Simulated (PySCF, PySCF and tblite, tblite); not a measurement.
# C9H18: conformers and averaged spectra, part 3 of 3

PySCF and tblite. Atoms count from 0.

## 11. Shieldings, conformer 3: PBE0/STO-3G

What the job is given:

```
{"job": {"xc": "PBE0", "basis": "STO-3G", "kind": "nmr", "pop": false}, "charge": 0, "multiplicity": 1}
C     -2.230355     0.864365     1.002156
C     -1.271226    -0.234858     0.541490
C     -2.092748    -1.440084     0.079970
C     -0.340076     0.269512    -0.579706
C      0.632933    -0.799418    -1.095728
C      1.684251    -1.172877    -0.054427
C      2.479132     0.058786     0.367534
C      1.545630     1.152868     0.875934
C      0.495929     1.492561    -0.178511
H     -2.775035     1.274552     0.153964
H     -1.703920     1.673162     1.500936
H     -2.953166     0.457251     1.706287
H     -0.672291    -0.543529     1.402336
H     -1.465880    -2.309920    -0.094558
H     -2.627974    -1.206952    -0.838491
H     -2.822903    -1.707009     0.841313
H     -0.986022     0.565678    -1.416605
H      0.093423    -1.689755    -1.418331
H      1.143287    -0.396483    -1.974965
H      2.360704    -1.922304    -0.472491
H      1.202958    -1.616071     0.818933
H      3.038491     0.436188    -0.492319
H      3.200595    -0.208317     1.143140
H      2.123819     2.048585     1.115685
H      1.057649     0.821621     1.794042
H      1.008055     1.860155    -1.072045
H     -0.145152     2.298716     0.177906
```

Output:

```text
coarse grid: 20936 points
cycle   1  E = -349.2507230785  dE =  8.755e-01  |g| = 2.614e-01  |ddm| = 6.163e+00
cycle   2  E = -349.2619338247  dE = -1.121e-02  |g| = 1.848e-01  |ddm| = 6.145e-01
cycle   3  E = -349.2727093591  dE = -1.078e-02  |g| = 1.007e-02  |ddm| = 2.588e-01
cycle   4  E = -349.2727401895  dE = -3.083e-05  |g| = 2.671e-03  |ddm| = 1.681e-02
cycle   5  E = -349.2727423658  dE = -2.176e-06  |g| = 2.117e-04  |ddm| = 3.739e-03
final grid: 197568 points
cycle   6  E = -349.2432481099  dE = -1.409e-05  |g| = 5.242e-03  |ddm| = 1.834e-02
cycle   7  E = -349.2432516694  dE = -3.559e-06  |g| = 4.056e-03  |ddm| = 1.254e-02
cycle   8  E = -349.2432568560  dE = -5.187e-06  |g| = 7.091e-05  |ddm| = 5.460e-03
cycle   9  E = -349.2432568574  dE = -1.347e-09  |g| = 3.029e-05  |ddm| = 1.342e-04
cycle  10  E = -349.2432568577  dE = -2.779e-10  |g| = 3.116e-06  |ddm| = 4.251e-05
converged SCF energy = -349.2432568577

GIAO shielding tensors (ppm)
atom      isotropic    diamagn.    paramagn.     s11        s22        s33       span
  0 C      213.176     244.348     -31.172    200.970    207.243    231.314     30.343
  1 C      205.656     245.644     -39.988    193.818    208.583    214.567     20.749
  2 C      213.177     244.572     -31.395    200.972    207.245    231.313     30.341
  3 C      200.175     246.130     -45.956    194.526    194.687    211.311     16.786
  4 C      207.569     245.892     -38.323    200.521    206.365    215.821     15.299
  5 C      211.212     244.538     -33.325    204.637    210.760    218.240     13.603
  6 C      208.609     242.050     -33.442    202.230    210.092    213.503     11.273
  7 C      211.210     244.300     -33.090    204.622    210.770    218.237     13.615
  8 C      207.566     245.636     -38.069    200.519    206.363    215.817     15.298
  9 H       32.419      31.484       0.935     27.783     29.391     40.082     12.298
 10 H       32.089      32.356      -0.267     25.232     31.965     39.071     13.839
 11 H       32.307      30.593       1.714     26.268     29.271     41.381     15.113
 12 H       32.097      36.349      -4.252     27.065     31.926     37.300     10.235
 13 H       32.089      32.562      -0.473     25.229     31.971     39.068     13.840
 14 H       32.419      31.630       0.789     27.785     29.387     40.084     12.298
 15 H       32.306      30.726       1.581     26.271     29.267     41.382     15.111
 16 H       32.150      35.063      -2.913     26.974     29.627     39.850     12.876
 17 H       31.927      33.958      -2.030     25.368     30.681     39.732     14.364
 18 H       32.227      33.616      -1.389     27.442     28.367     40.874     13.431
 19 H       32.087      30.438       1.649     25.581     28.534     42.145     16.564
 20 H       32.322      34.127      -1.805     27.140     31.188     38.638     11.498
 21 H       32.312      30.793       1.519     27.675     28.330     40.932     13.257
 22 H       31.967      29.189       2.778     25.955     28.160     41.786     15.831
 23 H       32.086      30.212       1.874     25.580     28.533     42.144     16.564
 24 H       32.322      33.957      -1.634     27.141     31.187     38.639     11.499
 25 H       32.228      33.459      -1.231     27.441     28.368     40.875     13.433
 26 H       31.927      33.725      -1.798     25.367     30.683     39.731     14.364
```

It took 10 s on 1 thread of Arm Neoverse V1, shared host; peak memory 0.61 GiB.

This run: HOMO -6.80 eV, LUMO 9.55 eV; dipole 0.03 D.

The input is unsound on purpose (minimal or split-valence basis without polarisation functions), so these values are not to be used.

## 12. Averages: properties at PBE0/STO-3G (faulty)

What the job is given:

```
{"job": {"study": "conf", "smiles": "CC(C)C1CCCCC1", "search": {"seed": 9668, "n_embed": 90, "ff_keep": 18, "window": 3.0, "nmax": 7, "temps": [150, 200, 250, 298.15, 400], "t_ref": 298.15, "order": 0.0005}, "level": {"nmr": {"xc": "PBE0", "basis": "STO-3G"}, "change": "minimal or split-valence basis without polarisation functions", "top": 3}, "kind": "conf"}, "charge": 0, "multiplicity": 1}
C     -2.441823    -1.060893    -0.893046
C     -1.720105     0.177278    -0.360851
C     -2.215246     0.493940     1.048983
C     -0.189559     0.016116    -0.457220
C      0.398836    -0.962213     0.560882
C      1.894272    -1.147983     0.316882
C      2.623270     0.187979     0.416777
C      2.032603     1.187397    -0.572341
C      0.535441     1.358899    -0.330576
H     -2.238975    -1.927383    -0.268407
H     -2.124624    -1.286584    -1.908794
H     -3.516959    -0.895409    -0.900497
H     -1.989446     1.021267    -1.008442
H     -2.065071    -0.354230     1.711917
H     -3.280060     0.716676     1.024313
H     -1.700621     1.357038     1.462528
H      0.023938    -0.376591    -1.459429
H      0.251860    -0.575295     1.570547
H     -0.102952    -1.928780     0.490334
H      2.050265    -1.571619    -0.678293
H      2.303607    -1.850649     1.046341
H      3.687960     0.048752     0.216581
H      2.522533     0.580464     1.431502
H      2.196032     0.826813    -1.590869
H      2.536991     2.151445    -0.474712
H      0.125791     2.070814    -1.051381
H      0.382147     1.769175     0.669432
```

Output:

```text
conformer  sym    E(xTB)   E(DFT)   G(298.15 K)  weight  dipole/D
    1     C1      0.000    0.000    0.000   0.6509    0.034
    2     Cs      0.338    0.291    0.442   0.3088    0.017
    3     Cs      1.633    1.146    1.648   0.0403    0.025

mean shielding (ppm) by class
class atoms           150 K      200 K      250 K   298.15 K      400 K
  0 C  0,2          214.169    214.107    214.063    214.031    213.983
  1 C  1            201.937    201.969    202.012    202.057    202.145
  2 C  3            198.474    198.485    198.503    198.522    198.561
  3 C  4,8          207.173    207.161    207.155    207.154    207.156
  4 C  5,7          208.207    208.252    208.298    208.341    208.421
  5 C  6            208.762    208.775    208.782    208.785    208.788
  6 H  9,10,11       32.301     32.298     32.296     32.295     32.293
  7 H  12            32.036     32.046     32.052     32.056     32.062
  8 H  16            32.364      32.37     32.372     32.373     32.372
  9 H  17,26         32.439     32.438     32.433     32.428     32.417
 10 H  18,25         32.035     32.029     32.027     32.027     32.028
 11 H  19,23         32.311      32.31     32.307     32.305       32.3
 12 H  20,24         31.918     31.923     31.928     31.933     31.943
 13 H  21            31.961     31.965      31.97     31.974     31.983
 14 H  22            32.356     32.352     32.347     32.343     32.333
```

It took 30 s on 1 thread of Arm Neoverse V1, shared host. This counts the runs that the step sums up.

The input of this level is altered on purpose: minimal or split-valence basis without polarisation functions. Its averages are a test of that setting.

Against the first level, at 298 K (shifts, ppm; largest changes first):

```csv
atoms,PBE0/pcSseg-1 in chloroform,PBE0/STO-3G (faulty),change
C3,48.6,37.6,-10.9
"C4, C8",33.8,29.0,-4.8
C6,31.3,27.4,-3.9
C1,37.6,34.1,-3.4
"C5, C7",31.2,27.8,-3.4
"H20, H24",1.81,1.09,-0.73
"H18, H25",1.67,0.99,-0.68
H21,1.69,1.04,-0.64
"H19, H23",1.24,0.71,-0.53
H22,1.16,0.67,-0.48
```

Weights: from PBE0/pcSseg-1 in chloroform energies 1: 66 %, 2: 30 %, 3: 4 %; from PBE0/STO-3G energies 1: 65 %, 2: 31 %, 3: 4 % (with a dispersion term where the level has one and the same thermal terms, so they don't follow from the SCF energies alone). Times: 3.4 min and 30 s.

## 13. What came out

This closing draws on all 3 parts.

| quantity | value |
| --- | --- |
| conformers | 3; the first in weight is no. 1 (C1), 66 % at 298 K |
| root-mean-square dipole | 0.06 D |
| averaged ¹³C shifts (PBE0/pcSseg-1 in chloroform) | 48.6, 37.6, 33.8, 31.3, 31.2, 21.8 ppm |
| averaged ¹H shifts (PBE0/pcSseg-1 in chloroform) | 1.81, 1.69, 1.67, 1.30, 1.24, 1.16, 0.98, 0.92, 0.85 ppm |

What this shows: At 298 K conformer 1 holds 66 % of the ensemble (77 % at 150 K, 62 % at 400 K). Among conformers over 5 %, H18, H25 differ by 0.49 ppm, while the average moves by 0.03 ppm from 150 to 400 K. The level with a deliberate fault (minimal or split-valence basis without polarisation functions) differs from the sound values by up to 10.9 ppm.
